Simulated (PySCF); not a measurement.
# CH₆B₂FN: runs on many settings, part 2 of 2

PySCF 2.14.0. Atoms count from 0. The steps go on from the part before.

**4. Excited states and response: PBE0/def2-SVPD**

What the job is given:

```
{"job": {"kind": "uv", "xc": "PBE0", "basis": "def2-SVPD", "nstates": 6, "ntriplets": 0, "tda": false, "scf": {"level_shift": 0.9, "max_cycle": 84}}, "charge": 0, "multiplicity": 1}
N     -1.508529     0.779571     0.345106
B     -0.469803     0.266379     1.092599
C      0.465254    -0.864842     0.444572
B      1.390664    -0.171297    -0.602322
F      0.907987     0.092806    -1.810120
H     -2.140925     1.494272     0.663452
H     -1.685357     0.497922    -0.605618
H     -0.287885     0.673598     2.175917
H     -0.184861    -1.588358    -0.047100
H      1.028737    -1.376276     1.219906
H      2.490141     0.198894    -0.407842
```

With the program's defaults for keys left out, this is: TDDFT PBE0/def2-SVPD, vertical, gas phase, core orbitals frozen in the response.

Log:

```text
final grid: 88456 points
cycle   1  E = -245.4985565885  dE =  4.359e-01  |g| = 7.480e-01  |ddm| = 3.747e+00
cycle   2  E = -245.6331755964  dE = -1.346e-01  |g| = 3.099e-01  |ddm| = 1.005e+00
cycle   3  E = -245.6575025371  dE = -2.433e-02  |g| = 1.154e-01  |ddm| = 4.033e-01
cycle   4  E = -245.6631263844  dE = -5.624e-03  |g| = 6.364e-02  |ddm| = 2.334e-01
cycle   5  E = -245.6651039013  dE = -1.978e-03  |g| = 3.647e-02  |ddm| = 1.331e-01
cycle   6  E = -245.6658251317  dE = -7.212e-04  |g| = 2.191e-02  |ddm| = 8.783e-02
cycle   7  E = -245.6661056602  dE = -2.805e-04  |g| = 1.362e-02  |ddm| = 5.455e-02
cycle   8  E = -245.6662184488  dE = -1.128e-04  |g| = 9.037e-03  |ddm| = 3.485e-02
cycle   9  E = -245.6662670534  dE = -4.860e-05  |g| = 6.164e-03  |ddm| = 2.203e-02
cycle  10  E = -245.6662887106  dE = -2.166e-05  |g| = 4.268e-03  |ddm| = 1.449e-02
cycle  11  E = -245.6662986273  dE = -9.917e-06  |g| = 3.053e-03  |ddm| = 9.939e-03
cycle  12  E = -245.6663033028  dE = -4.675e-06  |g| = 2.250e-03  |ddm| = 6.863e-03
cycle  13  E = -245.6663057005  dE = -2.398e-06  |g| = 1.590e-03  |ddm| = 4.885e-03
cycle  14  E = -245.6663068517  dE = -1.151e-06  |g| = 1.175e-03  |ddm| = 3.389e-03
cycle  15  E = -245.6663074386  dE = -5.869e-07  |g| = 8.732e-04  |ddm| = 2.380e-03
cycle  16  E = -245.6663077442  dE = -3.056e-07  |g| = 6.609e-04  |ddm| = 1.671e-03
cycle  17  E = -245.6663079124  dE = -1.683e-07  |g| = 4.882e-04  |ddm| = 1.191e-03
cycle  18  E = -245.6663080014  dE = -8.896e-08  |g| = 3.658e-04  |ddm| = 8.252e-04
cycle  19  E = -245.6663080497  dE = -4.833e-08  |g| = 2.737e-04  |ddm| = 5.812e-04
cycle  20  E = -245.6663080761  dE = -2.640e-08  |g| = 2.058e-04  |ddm| = 4.072e-04
cycle  21  E = -245.6663080908  dE = -1.467e-08  |g| = 1.542e-04  |ddm| = 2.902e-04
cycle  22  E = -245.6663080990  dE = -8.179e-09  |g| = 1.152e-04  |ddm| = 2.057e-04
cycle  23  E = -245.6663081036  dE = -4.559e-09  |g| = 8.627e-05  |ddm| = 1.466e-04
cycle  24  E = -245.6663081061  dE = -2.558e-09  |g| = 6.474e-05  |ddm| = 1.050e-04
cycle  25  E = -245.6663081076  dE = -1.441e-09  |g| = 4.861e-05  |ddm| = 7.559e-05
cycle  26  E = -245.6663081084  dE = -8.167e-10  |g| = 3.647e-05  |ddm| = 5.456e-05
cycle  27  E = -245.6663081088  dE = -4.634e-10  |g| = 2.744e-05  |ddm| = 3.960e-05
level shift removed, Fock matrix diagonalised once more
converged SCF energy = -245.6663081088

Static polarisability (au): isotropic 49.120, principal 42.473 49.147 55.741

Singlet excitations
state   eV       nm        f      main configurations
  1   6.0377    205.4   0.02868   H->L 0.87
  2   6.9268    179.0   0.01341   H-1->L 0.84
  3   7.3130    169.5   0.05728   H-2->L 0.73
  4   7.6244    162.6   0.02649   H->L+1 0.87
  5   7.7896    159.2   0.00562   H->L+2 0.71, H-2->L 0.12
  6   8.1138    152.8   0.00192   H-3->L 0.53, H-1->L+1 0.38
```

It took 31 s on 1 thread of Arm Neoverse N1, shared host; peak memory 0.66 GiB.

Despite a large level shift, the SCF converged in 27 cycles.

In short: HOMO -8.29 eV, LUMO -0.72 eV; lowest singlet 6.04 eV.

**5. Excited states and response: B97-D/cc-pVDZ**

Same as in step 4 but for these lines:

```diff
@@ -1,2 +1,2 @@
-{"job": {"kind": "uv", "xc": "PBE0", "basis": "def2-SVPD", "nstates": 6, "ntriplets": 0, "tda": false, "scf": {"level_shift": 0.9, "max_cycle": 84}}, "charge": 0, "multiplicity": 1}
+{"job": {"kind": "uv", "xc": "B97-D", "basis": "cc-pVDZ", "nstates": 25, "ntriplets": 0, "tda": false}, "charge": 0, "multiplicity": 1}
 N     -1.508529     0.779571     0.345106
```

With the program's defaults for keys left out, this is: TDDFT B97-D/cc-pVDZ, vertical, gas phase, core orbitals frozen in the response.

Log:

```text
coarse grid: 9128 points
cycle   1  E = -245.8466706695  dE =  3.317e-01  |g| = 7.444e-01  |ddm| = 6.648e+00
cycle   2  E = -245.6415020685  dE =  2.052e-01  |g| = 1.273e+00  |ddm| = 3.090e+00
cycle   3  E = -245.9590027078  dE = -3.175e-01  |g| = 1.734e-01  |ddm| = 1.819e+00
cycle   4  E = -245.9659029504  dE = -6.900e-03  |g| = 4.780e-02  |ddm| = 3.332e-01
cycle   5  E = -245.9664566117  dE = -5.537e-04  |g| = 1.035e-02  |ddm| = 9.191e-02
cycle   6  E = -245.9664852253  dE = -2.861e-05  |g| = 3.320e-03  |ddm| = 2.311e-02
cycle   7  E = -245.9664875456  dE = -2.320e-06  |g| = 1.531e-03  |ddm| = 6.222e-03
final grid: 88456 points
cycle   8  E = -245.9651810379  dE = -4.023e-05  |g| = 1.645e-02  |ddm| = 7.429e-02
cycle   9  E = -245.9650668885  dE =  1.141e-04  |g| = 3.084e-02  |ddm| = 5.607e-02
cycle  10  E = -245.9652260145  dE = -1.591e-04  |g| = 1.526e-03  |ddm| = 3.657e-02
cycle  11  E = -245.9652266411  dE = -6.266e-07  |g| = 2.566e-04  |ddm| = 3.788e-03
cycle  12  E = -245.9652266582  dE = -1.711e-08  |g| = 1.013e-04  |ddm| = 5.594e-04
cycle  13  E = -245.9652266605  dE = -2.301e-09  |g| = 3.110e-05  |ddm| = 1.729e-04
cycle  14  E = -245.9652266607  dE = -2.199e-10  |g| = 8.033e-06  |ddm| = 5.097e-05
converged SCF energy = -245.9652266607

Static polarisability (au): isotropic 43.716, principal 35.347 44.551 51.250

Singlet excitations
state   eV       nm        f      main configurations
  1   5.7555    215.4   0.04188   H->L 0.95
  2   6.2894    197.1   0.00759   H-1->L 0.92
  3   6.8480    181.1   0.02089   H-2->L 0.94
  4   7.3856    167.9   0.01349   H->L+1 0.72, H-1->L+1 0.23
  5   7.6660    161.7   0.01489   H-3->L 0.96
  6   7.8086    158.8   0.00187   H->L+2 0.98
  7   8.2820    149.7   0.09461   H-1->L+1 0.44, H-2->L+1 0.30, H->L+1 0.09
  8   8.3922    147.7   0.02240   H-1->L+2 0.92
  9   8.5616    144.8   0.04799   H-4->L 0.39, H-2->L+1 0.26, H-1->L+1 0.20
 10   8.8227    140.5   0.07604   H-4->L 0.45, H-2->L+1 0.29, H-5->L 0.09
 11   8.8804    139.6   0.02195   H->L+3 0.95
 12   9.0006    137.8   0.01469   H-2->L+2 0.89
 13   9.1663    135.3   0.03200   H->L+4 0.64, H-5->L 0.26
 14   9.2579    133.9   0.01421   H-3->L+1 0.52, H->L+4 0.23, H-5->L 0.17
 15   9.3033    133.3   0.01705   H-3->L+1 0.37, H-5->L 0.34
 16   9.4557    131.1   0.03493   H-1->L+3 0.91
 17   9.6189    128.9   0.05960   H->L+5 0.95
 18   9.7086    127.7   0.01001   H-1->L+4 0.96
 19   9.8653    125.7   0.06366   H-3->L+2 0.86
 20   9.9548    124.5   0.02585   H-7->L 0.43, H-6->L 0.37
 21  10.0652    123.2   0.00945   H-7->L 0.40, H-6->L 0.25, H-4->L+1 0.17
 22  10.1149    122.6   0.01094   H-1->L+5 0.78, H-2->L+3 0.13
 23  10.1716    121.9   0.06900   H-2->L+3 0.64, H-1->L+5 0.11, H-4->L+1 0.09
 24  10.1986    121.6   0.04254   H->L+6 0.82, H-2->L+3 0.09
 25  10.3996    119.2   0.07055   H-2->L+4 0.92
```

It took 18 s on 1 thread of Arm Neoverse N1, shared host; peak memory 0.53 GiB.

In short: HOMO -6.58 eV, LUMO -1.12 eV; lowest singlet 5.76 eV.

**6. TDDFT and polarisability: PBE0/def2-SVP**

Same as in step 5 but for these lines:

```diff
@@ -1,2 +1,2 @@
-{"job": {"kind": "uv", "xc": "B97-D", "basis": "cc-pVDZ", "nstates": 25, "ntriplets": 0, "tda": false}, "charge": 0, "multiplicity": 1}
+{"job": {"kind": "uv", "xc": "PBE0", "basis": "def2-SVP", "nstates": 25, "ntriplets": 5, "tda": false, "scf": {"aux": "def2-universal-jkfit"}}, "charge": 0, "multiplicity": 1}
 N     -1.508529     0.779571     0.345106
```

Method: TDDFT PBE0/def2-SVP, vertical, gas phase, core orbitals frozen in the response.

Log:

```text
final grid: 88456 points
cycle   1  E = -245.5823096728  dE =  3.420e-01  |g| = 5.683e-01  |ddm| = 3.242e+00
cycle   2  E = -245.5499803891  dE =  3.233e-02  |g| = 7.314e-01  |ddm| = 1.166e+00
cycle   3  E = -245.6489082509  dE = -9.893e-02  |g| = 7.798e-02  |ddm| = 6.706e-01
cycle   4  E = -245.6501131656  dE = -1.205e-03  |g| = 2.526e-02  |ddm| = 8.760e-02
cycle   5  E = -245.6502630876  dE = -1.499e-04  |g| = 4.173e-03  |ddm| = 2.583e-02
cycle   6  E = -245.6502677817  dE = -4.694e-06  |g| = 7.957e-04  |ddm| = 5.316e-03
cycle   7  E = -245.6502679439  dE = -1.622e-07  |g| = 1.850e-04  |ddm| = 9.727e-04
cycle   8  E = -245.6502679519  dE = -8.056e-09  |g| = 6.916e-05  |ddm| = 2.232e-04
cycle   9  E = -245.6502679528  dE = -9.076e-10  |g| = 2.396e-05  |ddm| = 6.454e-05
converged SCF energy = -245.6502679528

Static polarisability (au): isotropic 41.627, principal 34.206 42.432 48.245

Singlet excitations
state   eV       nm        f      main configurations
  1   6.1656    201.1   0.02919   H->L 0.85
  2   7.1085    174.4   0.01131   H-1->L 0.83, H-2->L 0.10
  3   7.4896    165.5   0.05639   H-2->L 0.74, H->L 0.09
  4   8.0648    153.7   0.00507   H->L+1 0.69, H-1->L+1 0.16, H-2->L 0.09
  5   8.2862    149.6   0.02341   H-3->L 0.93
  6   8.5337    145.3   0.01337   H->L+2 0.79, H-1->L+2 0.15
  7   8.8246    140.5   0.14896   H-1->L+1 0.65, H->L+1 0.16, H-2->L+1 0.09
  8   9.1929    134.9   0.02729   H-1->L+2 0.80, H->L+2 0.13
  9   9.3740    132.3   0.02658   H-4->L 0.86, H-3->L+1 0.10
 10   9.4887    130.7   0.06977   H-2->L+1 0.83
 11   9.6079    129.0   0.00838   H->L+3 0.53, H->L+4 0.26
 12   9.8725    125.6   0.03915   H->L+4 0.43, H->L+3 0.32, H-1->L+3 0.08
 13   9.9236    124.9   0.03275   H-5->L 0.84
 14  10.0737    123.1   0.02673   H-3->L+1 0.65, H-2->L+2 0.16
 15  10.1330    122.4   0.02605   H-2->L+2 0.70, H-3->L+1 0.13
 16  10.2405    121.1   0.06417   H-1->L+3 0.34, H->L+5 0.24, H->L+4 0.18
 17  10.3908    119.3   0.01682   H-1->L+3 0.47, H-1->L+4 0.25, H->L+5 0.21
 18  10.5937    117.0   0.05025   H->L+5 0.39, H-1->L+4 0.34, H->L+6 0.09
 19  10.8155    114.6   0.00536   H-7->L 0.55, H-6->L 0.13, H->L+6 0.13
 20  10.8847    113.9   0.00585   H-3->L+2 0.47, H->L+6 0.29
 21  10.9394    113.3   0.12074   H-3->L+2 0.34, H->L+6 0.23, H-7->L 0.18
 22  11.1056    111.6   0.01925   H-4->L+1 0.56, H-6->L 0.19
 23  11.1208    111.5   0.04334   H-1->L+5 0.71, H-6->L 0.09
 24  11.1360    111.3   0.09376   H-2->L+3 0.85
 25  11.1671    111.0   0.04510   H-6->L 0.35, H-4->L+1 0.27, H->L+6 0.10

Triplet excitations (Tamm-Dancoff, eV): 5.4584 6.0345 6.6456 7.6344 7.7706
```

Wall time 18 s (1 thread of Arm Neoverse N1, shared host); peak memory 0.53 GiB.

Key values: HOMO -8.10 eV, LUMO -0.38 eV; lowest singlet 6.17 eV.

**7. Comparing the runs: electronic excitations**

Excitations and ground-state properties, with basis size and wall time:

```
                run  lowest singlet (eV)  brightest (eV)      f  gap (eV)  α (Å³)  μ (D)  functions  time
CAM-B3LYP/def2-SVPD                 6.16            6.16  0.021     10.08    7.23   1.48        151  18 s
     PBE0/def2-SVPD                 6.04            7.31  0.057      7.57    7.28   1.54        151  31 s
      B97-D/cc-pVDZ                 5.76            8.28  0.095      5.46    6.48   1.79        100  18 s
      PBE0/def2-SVP                 6.17            8.82  0.149      7.72    6.17   1.75        100  18 s
```

**8. Summary of results**

What follows sums up all 2 parts.

| quantity | value |
| --- | --- |
| largest coupling of the table (revPBE/cc-pVDZ) | 1J(B,H) B3–H10, 127.3 Hz |
| lowest singlet (CAM-B3LYP/def2-SVPD) | 6.16 eV (201 nm), f = 0.021 |
| range of the lowest singlet | 5.76 to 6.17 eV |

In words: Single values in the summary come from the first sound run of each kind (revPBE/cc-pVDZ; CAM-B3LYP/def2-SVPD), which need not be the best level. Of the pairs tabulated at revPBE/cc-pVDZ, B3–H10 couples most strongly (127.3 Hz; Fermi contact 126.9 Hz). Couplings across rotatable bonds belong to this one conformer; where others are populated, the observed values are averages. The first singlet state (HOMO→LUMO 0.77) lies at 6.16 eV and is weak. The lowest singlet runs from 5.76 eV (B97-D/cc-pVDZ) to 6.17 eV (PBE0/def2-SVP), while the orbital gap spans 5.46 to 10.08 eV. The lowest state need not be the same one in every run. The runs solved for a few states only, so the brightest column depends on that window. Couplings from bases without tight functions are rough.
